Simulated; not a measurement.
**CoSiH₂ (doublet): from a generated start to a stationary point**

Program: an electronic-structure code, Gaussian basis. Level of theory: UKS PBE0/def2-TZVP. These are calculated values, not measurements.

### 1 The starting structure

4 atoms, charge 0, spin multiplicity 2.

Atoms are counted from 1 here; the program's logs count them from 0.

Bond lengths: Co1–Si2 2.161 Å, Si2–H3 1.499 Å, Si2–H4 1.499 Å. Angles: Co1–Si2–H3 132.7°, Co1–Si2–H4 132.7°, H3–Si2–H4 94.7°.

As a file:

```xyz
4
CoH2Si
Co   -0.7535    0.0003   -0.0023
Si    1.4073   -0.0005    0.0043
H     2.4233    1.1018    0.0050
H     2.4225   -1.1034    0.0098
```

The start was built by rule and, where that kept it together, relaxed with GFN2-xTB. Sticks and bond lists go by distance. 

### 2 The run

Input file in.yaml:

```yaml
crystal:
  periodic: [false, false, false]
  atoms:
    - {symbol: Co, position_ang: [-0.753525, 0.000255, -0.002305]}
    - {symbol: Si, position_ang: [1.407251, -0.000477, 0.004304]}
    - {symbol: H, position_ang: [2.423288, 1.101756, 0.004999]}
    - {symbol: H, position_ang: [2.422526, -1.103398, 0.009822]}
basis:
  gaussian: {orbitals: def2-TZVP}
magnetization: {spin_polarized: true, initial_magnetization: 1}
hamiltonian: {xc: pbe0}
relax: {f_tol: 0.004, max_steps: 80}
```

The run is started by

```console
> dft run in.yaml --threads 1 --pin off --events-out ev --progress --plain --max-ram 2176MiB
```

**Question.** How long does this run take on 1 thread of Arm Neoverse V1, shared host, and how much memory does it need?

About 2.5 min, with a peak of 0.28 GiB.
